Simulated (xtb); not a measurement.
# C2H6OSi (SMILES CC1O[SiH2]1): GFN2-xTB

Wanted: a structure relaxation of C2H6OSi. 

Program for the calculation: xtb 6.7.1.

1 further run of the same task is left out (set aside as unsound or not needed).

## (1) The molecule

The species is C2H6OSi (10 atoms), meant as a singlet with charge 0. SMILES: `CC1O[SiH2]1`. All atoms were displaced at random from a relaxed shape. The run starts from this shape.

Bond lengths: C1–C2 1.531 Å, C2–O3 1.423 Å, C2–Si4 1.680 Å, O3–Si4 1.588 Å, C1–H5 1.125 Å, C1–H6 1.192 Å, C1–H7 1.116 Å, C2–H8 0.926 Å, Si4–H9 1.632 Å, Si4–H10 1.331 Å. Some angles: C1–C2–O3 110.2°, C1–C2–Si4 116.0°, O3–C2–Si4 60.9°, C2–O3–Si4 67.6°, C2–Si4–O3 51.5°, C1–C2–H8 106.1°, O3–C2–H8 116.0°, Si4–C2–H8 136.0°, C2–C1–H5 115.0°, C2–C1–H6 117.8°.

## (2) A geometry optimisation at GFN2-xTB

Input file .CHRG:

```
0
```

Input file .UHF:

```
0
```

Input file input.inp:

```
$opt
   engine=rf
$end
```

Input file coord:

```
$coord
     -1.389836872879      0.956182521799     -1.663450318463  c
     -0.564536782471     -1.106188981572      0.191240283812  c
      1.902179419787     -1.980111725167     -0.428741063155  o
      1.860662136829     -0.369630429977      2.102150238295  si
     -0.071393852988      2.618196648408     -1.804801832585  h
     -3.372272961178      1.961403436533     -1.301322101201  h
     -1.832127272347      0.452702790415     -3.663423065200  h
     -1.831617046294     -2.311815351822      0.172475303395  h
      1.998612143927     -2.342769065744      4.467955065498  h
      3.256489441523      1.694063881682      2.444039488762  h
$end
```

On the command line:

```console
xtb coord --opt normal -I input.inp --gfn 2 > coord.out 2> xtb.err
```

Log:

```text
* xtb version 6.7.1
[...]
          :  # basis functions                  28          :
[...]
          :  # electrons                        24          :
[...]
          :  Hamiltonian                  GFN2-xTB          :
[...]
          :  net charge                          0          :
          :  unpaired electrons                  0          :
[...]
   *** convergence criteria satisfied after 12 iterations ***
[...]
   *** GEOMETRY OPTIMIZATION CONVERGED AFTER 10 ITERATIONS ***
[...]
   *** convergence criteria satisfied after 3 iterations ***
[...]
         ::                     SUMMARY                     ::
         :::::::::::::::::::::::::::::::::::::::::::::::::::::
         :: total energy             -13.127460296276 Eh    ::
         :: gradient norm              0.000473482698 Eh/a0 ::
         :: HOMO-LUMO gap              4.345380420917 eV    ::
         ::.................................................::
         :: SCC energy               -13.266744974215 Eh    ::
         :: -> isotropic ES            0.037531734102 Eh    ::
         :: -> anisotropic ES          0.000571430329 Eh    ::
         :: -> anisotropic XC          0.003600317839 Eh    ::
         :: -> dispersion             -0.004865290003 Eh    ::
         :: repulsion energy           0.139284677939 Eh    ::
         :: add. restraining           0.000000000000 Eh    ::
         :: total charge              -0.000000000000 e     ::
         :::::::::::::::::::::::::::::::::::::::::::::::::::::
[...]
        12        2.0000           -0.3686931             -10.0327 (HOMO)
        13                         -0.2090034              -5.6873 (LUMO)
[...]
     #   Z          covCN         q      C6AA      α(0)
     1   6 c        3.755    -0.109    22.634     6.784
     2   6 c        3.624    -0.002    21.063     6.614
     3   8 o        1.611    -0.396    20.798     6.155
     4  14 si       3.499     0.491   100.856    19.436
     5   1 h        0.925     0.041     2.431     2.438
     6   1 h        0.925     0.035     2.513     2.479
     7   1 h        0.925     0.050     2.322     2.383
     8   1 h        0.925     0.016     2.787     2.611
     9   1 h        0.922    -0.065     4.484     3.312
    10   1 h        0.922    -0.061     4.383     3.274
[...]
molecular dipole:
                 x           y           z       tot (Debye)
 q only:       -0.205       0.545       0.784
   full:       -0.158       0.460       0.677       2.118
molecular quadrupole (traceless):
[...]
          | TOTAL ENERGY              -13.127460296276 Eh   |
          | GRADIENT NORM               0.000473482698 Eh/α |
          | HOMO-LUMO GAP               4.345380420917 eV   |
           -------------------------------------------------
[...]
```

Standard error:

```text
normal termination of xtb
```

Run time: 0.18 s. Hardware: 1 thread of Intel Xeon at 2.50GHz (Skylake/Cascade Lake), shared host.

Step by step:

```tsv
step	energy from the first frame kept (eV)
0	0.0000
1	-1.7459
2	-2.0433
3	-2.0873
4	-2.1006
5	-2.1101
6	-2.1136
7	-2.1148
8	-2.1149
9	-2.1150
```

After the run. Bond lengths: C1–C2 1.503 Å, C2–O3 1.472 Å, C2–Si4 1.849 Å, O3–Si4 1.640 Å, C1–H5 1.087 Å, C1–H6 1.088 Å, C1–H7 1.090 Å, C2–H8 1.085 Å, Si4–H9 1.447 Å, Si4–H10 1.448 Å. Some angles: C1–C2–O3 114.1°, C1–C2–Si4 124.4°, O3–C2–Si4 57.9°, C2–O3–Si4 72.7°, C2–Si4–O3 49.5°, C1–C2–H8 113.9°, O3–C2–H8 110.0°, Si4–C2–H8 120.2°, C2–C1–H5 110.5°, C2–C1–H6 109.6°.

## (3) What came out

Level: GFN2-xTB.

| quantity | value |
| --- | --- |
| total energy at the end | -13.12746 Eh |
| dipole moment | 2.12 D |
| HOMO energy | -10.03 eV |
| LUMO energy | -5.69 eV |
| HOMO–LUMO gap | 4.35 eV |
| dispersion energy | -12.77 kJ/mol |
| mean polarisability (D4 model) | 55.5 bohr³ |

What this shows: At the final geometry: Bond lengths: C1–C2 1.503 Å, C2–O3 1.472 Å, C2–Si4 1.849 Å, O3–Si4 1.640 Å, C1–H5 1.087 Å, C1–H6 1.088 Å, C1–H7 1.090 Å, C2–H8 1.085 Å, Si4–H9 1.447 Å, Si4–H10 1.448 Å. Some angles: C1–C2–O3 114.1°, C1–C2–Si4 124.4°, O3–C2–Si4 57.9°, C2–O3–Si4 72.7°, C2–Si4–O3 49.5°, C1–C2–H8 113.9°, O3–C2–H8 110.0°, Si4–C2–H8 120.2°, C2–C1–H5 110.5°, C2–C1–H6 109.6°. The optimisation took 10 steps and changed the energy by -2.115 eV.
